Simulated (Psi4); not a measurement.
**AgF (SMILES [F][Ag]): PBE/def2-SVP (core potential, sweep point 1)**

What is the vertical electron affinity of AgF at PBE/def2-SVP (core potential, sweep point 1)? Input form: a Python script.

The results are computed with Psi4 1.11.

## (1) The structure to begin with

The species is AgF (2 atoms), meant as a singlet with charge 0. As SMILES, `[F][Ag]`. The coordinates come from a PBE0-D4/def2-TZVP relaxation.

Bond lengths: F1–Ag2 1.986 Å.

## (2) The energy at PBE/def2-SVP (core potential, sweep point 1)

agf.py

```python
import psi4

psi4.set_memory(1600000000)
psi4.set_num_threads(1)
psi4.core.set_output_file('run.log', False)

m = psi4.geometry("""
0 1
F      0.860000    -0.334300     0.425600
Ag    -0.830500     0.274100    -0.421500
units angstrom
symmetry c1
""")

psi4.set_options(dict(puream=True, scf_type='pk', dft_radial_points=99, dft_spherical_points=590))

e_tot, wfn = psi4.energy("pbe/def2-SVP", return_wfn=True)
print(f'pbe/def2-SVP energy: {e_tot:.10f} Eh')
for k, v in sorted(psi4.core.scalar_variables().items()):
    print(f'{k:45s} {v:18.10f}')
```

On the command line:

```sh
python agf.py
```

run.log:

```text
[...]
    !!!  WARNING: ECP capability is in beta. Please check occupations closely.  !!!
[...]
  Running in c1 symmetry.
[...]
  Nuclear repulsion =   45.555955651914481
[...]
  Multiplicity = 1
[...]
  Nalpha       = 14
  Nbeta        = 14
[...]
    Number of basis functions: 45
[...]
   @RKS iter   1:  -246.45477752781755   -3.58157e-01   1.38044e-02 DIIS/ADIIS
[...]
   @RKS iter  10:  -246.61591854818923   -5.93701e-10   2.19176e-07 DIIS
[...]
    Orbital Energies [Eh]
    ---------------------
    Doubly Occupied:
       1A    -24.158624     2A     -3.595844     3A     -2.223410
       4A     -2.218829     5A     -2.218829     6A     -0.916160
       7A     -0.344572     8A     -0.313260     9A     -0.313260
      10A     -0.296416    11A     -0.296416    12A     -0.238381
      13A     -0.228077    14A     -0.228077
[...]
  @RKS Final Energy:  -246.61591854818923
   => Energetics <=
    Nuclear Repulsion Energy =             45.5559556519144806
    One-Electron Energy =                -491.9005390019794959
    Two-Electron Energy =                 224.2309926768370474
    DFT Exchange-Correlation Energy =     -24.5023278749612565
    Empirical Dispersion Energy =           0.0000000000000000
    VV10 Nonlocal Energy =                  0.0000000000000000
    Total Energy =                       -246.6159185481892280
[...]
 Multipole Moments:
 ------------------------------------------------------------------------------------
     Multipole            Electronic (a.u.)      Nuclear  (a.u.)        Total (a.u.)
 ------------------------------------------------------------------------------------
 L = 1.  Multiply by 2.5417464519 to convert [e a0] to [Debye]
 Dipole X            :          0.0000000           -0.0000000            0.0000000
 Dipole Y            :         -0.0000000           -0.0000000           -0.0000000
 Dipole Z            :        -19.7189548           17.9231738           -1.7957810
 Magnitude           :                                                    1.7957810
[...]
```

The script printed:

```text
pbe/def2-SVP energy: -246.6159185482 Eh
CURRENT ENERGY                                   -246.6159185482
CURRENT REFERENCE ENERGY                         -246.6159185482
DD SOLVATION ENERGY                                 0.0000000000
DFT FUNCTIONAL TOTAL ENERGY                      -246.6159185482
DFT TOTAL ENERGY                                 -246.6159185482
DFT VV10 ENERGY                                     0.0000000000
DFT XC ENERGY                                     -24.5023278750
GRID ELECTRONS ALPHA                               14.0000008071
GRID ELECTRONS BETA                                14.0000008071
GRID ELECTRONS TOTAL                               28.0000016142
NUCLEAR REPULSION ENERGY                           45.5559556519
ONE-ELECTRON ENERGY                              -491.9005390020
PCM POLARIZATION ENERGY                             0.0000000000
PE ENERGY                                           0.0000000000
SCF ITERATION ENERGY                             -246.6159185482
SCF ITERATIONS                                     10.0000000000
SCF TOTAL ENERGY                                 -246.6159185482
TWO-ELECTRON ENERGY                               224.2309926768
XC GRID RADIAL POINTS                              99.0000000000
XC GRID SPHERICAL POINTS                          590.0000000000
XC GRID TOTAL POINTS                           110752.0000000000
```

Run time: 5.1 s. Hardware: 1 thread of Intel Xeon Platinum 8259CL at 2.50GHz (Skylake/Cascade Lake), shared host; peak memory 0.34 GiB.

## (3) The doublet anion at the same level

calc.py

```python
import psi4

psi4.set_memory('1600 MB')
psi4.set_num_threads(1)
psi4.core.set_output_file('agf.out', False)

molecule = psi4.geometry("""
-1 2
F      0.860000    -0.334300     0.425600
Ag    -0.830500     0.274100    -0.421500
symmetry c1
""")

psi4.set_options({
    'basis': 'def2-SVP',
    'reference': 'uks',
    'puream': True,
    'scf_type': 'pk',
    'dft_radial_points': 99,
    'dft_spherical_points': 590,
    'maxiter': 150,
})

e, wfn = psi4.energy("pbe", return_wfn=True)
print(f'total energy {e:.8f} hartree = {e * 27.211386:.5f} eV')
```

On the command line:

```sh
python calc.py
```

agf.out:

```text
[...]
    !!!  WARNING: ECP capability is in beta. Please check occupations closely.  !!!
[...]
  Running in c1 symmetry.
[...]
  Nuclear repulsion =   45.555955651914481
[...]
  Multiplicity = 2
[...]
  Nalpha       = 15
  Nbeta        = 14
[...]
    Number of basis functions: 45
[...]
   @UKS iter   1:  -246.49285651359892   -3.96236e-01   1.40157e-02 ADIIS/DIIS
[...]
   @UKS iter  10:  -246.65891893830562   -1.30696e-08   8.07925e-07 DIIS
[...]
   @S^2 Observed:                7.519460586E-01
[...]
    Orbital Energies [Eh]
    ---------------------
    Alpha Occupied:
       1A    -23.943031     2A     -3.348152     3A     -1.973323
       4A     -1.970569     5A     -1.970569     6A     -0.708857
       7A     -0.119738     8A     -0.077123     9A     -0.077123
      10A     -0.048900    11A     -0.048900    12A     -0.011171
      13A     -0.011171    14A     -0.010089    15A      0.057674
    Alpha Virtual:
      16A      0.148735    17A      0.148735    18A      0.190531
      19A      0.246907    20A      0.483294    21A      0.483294
      22A      0.531917    23A      0.613740    24A      0.613740
      25A      0.643886    26A      0.643886    27A      0.746787
[...]
  @UKS Final Energy:  -246.65891893830562
   => Energetics <=
    Nuclear Repulsion Energy =             45.5559556519144806
    One-Electron Energy =                -498.5305989462282241
    Two-Electron Energy =                 230.9946294042890145
    DFT Exchange-Correlation Energy =     -24.6789050482808712
    Empirical Dispersion Energy =           0.0000000000000000
    VV10 Nonlocal Energy =                  0.0000000000000000
    Total Energy =                       -246.6589189383056180
[...]
 Multipole Moments:
 ------------------------------------------------------------------------------------
     Multipole            Electronic (a.u.)      Nuclear  (a.u.)        Total (a.u.)
 ------------------------------------------------------------------------------------
 L = 1.  Multiply by 2.5417464519 to convert [e a0] to [Debye]
 Dipole X            :         -0.0000029           -0.0000000           -0.0000029
 Dipole Y            :          0.0000004           -0.0000000            0.0000004
 Dipole Z            :        -17.9933028           17.9231738           -0.0701290
 Magnitude           :                                                    0.0701290
[...]
```

Standard output:

```text
total energy -246.65891894 hartree = -6711.93105 eV
```

Run time: 6.3 s. Hardware: 1 thread of Intel Xeon Platinum 8259CL at 2.50GHz (Skylake/Cascade Lake), shared host; peak memory 0.34 GiB.

## (4) What came out

At PBE/def2-SVP (core potential, sweep point 1):

| quantity | value |
| --- | --- |
| singlet AgF: total energy | -246.61592 Eh |
| singlet AgF: dipole moment | 4.56 D |
| singlet AgF: HOMO energy | -6.21 eV |
| singlet AgF: LUMO energy | -4.02 eV |
| singlet AgF: HOMO–LUMO gap | 2.19 eV |
| doublet anion: total energy | -246.65892 Eh |
| doublet anion: HOMO energy (highest over α and β) | 1.57 eV |
| doublet anion: LUMO energy (lowest over α and β) | 2.36 eV |
| doublet anion: ⟨S²⟩ | 0.752 |
| vertical electron affinity (to the doublet anion) | 1.170 eV |

**Reading.** At fixed nuclei the extra electron is bound by 1.17 eV (27 kcal/mol). The basis has no diffuse functions, so the error can be as large as this value. The HOMO (doublet anion) lies at positive energy, 1.57 eV, as semi-local functionals often give for anions; only total energies tell whether the electron is bound.
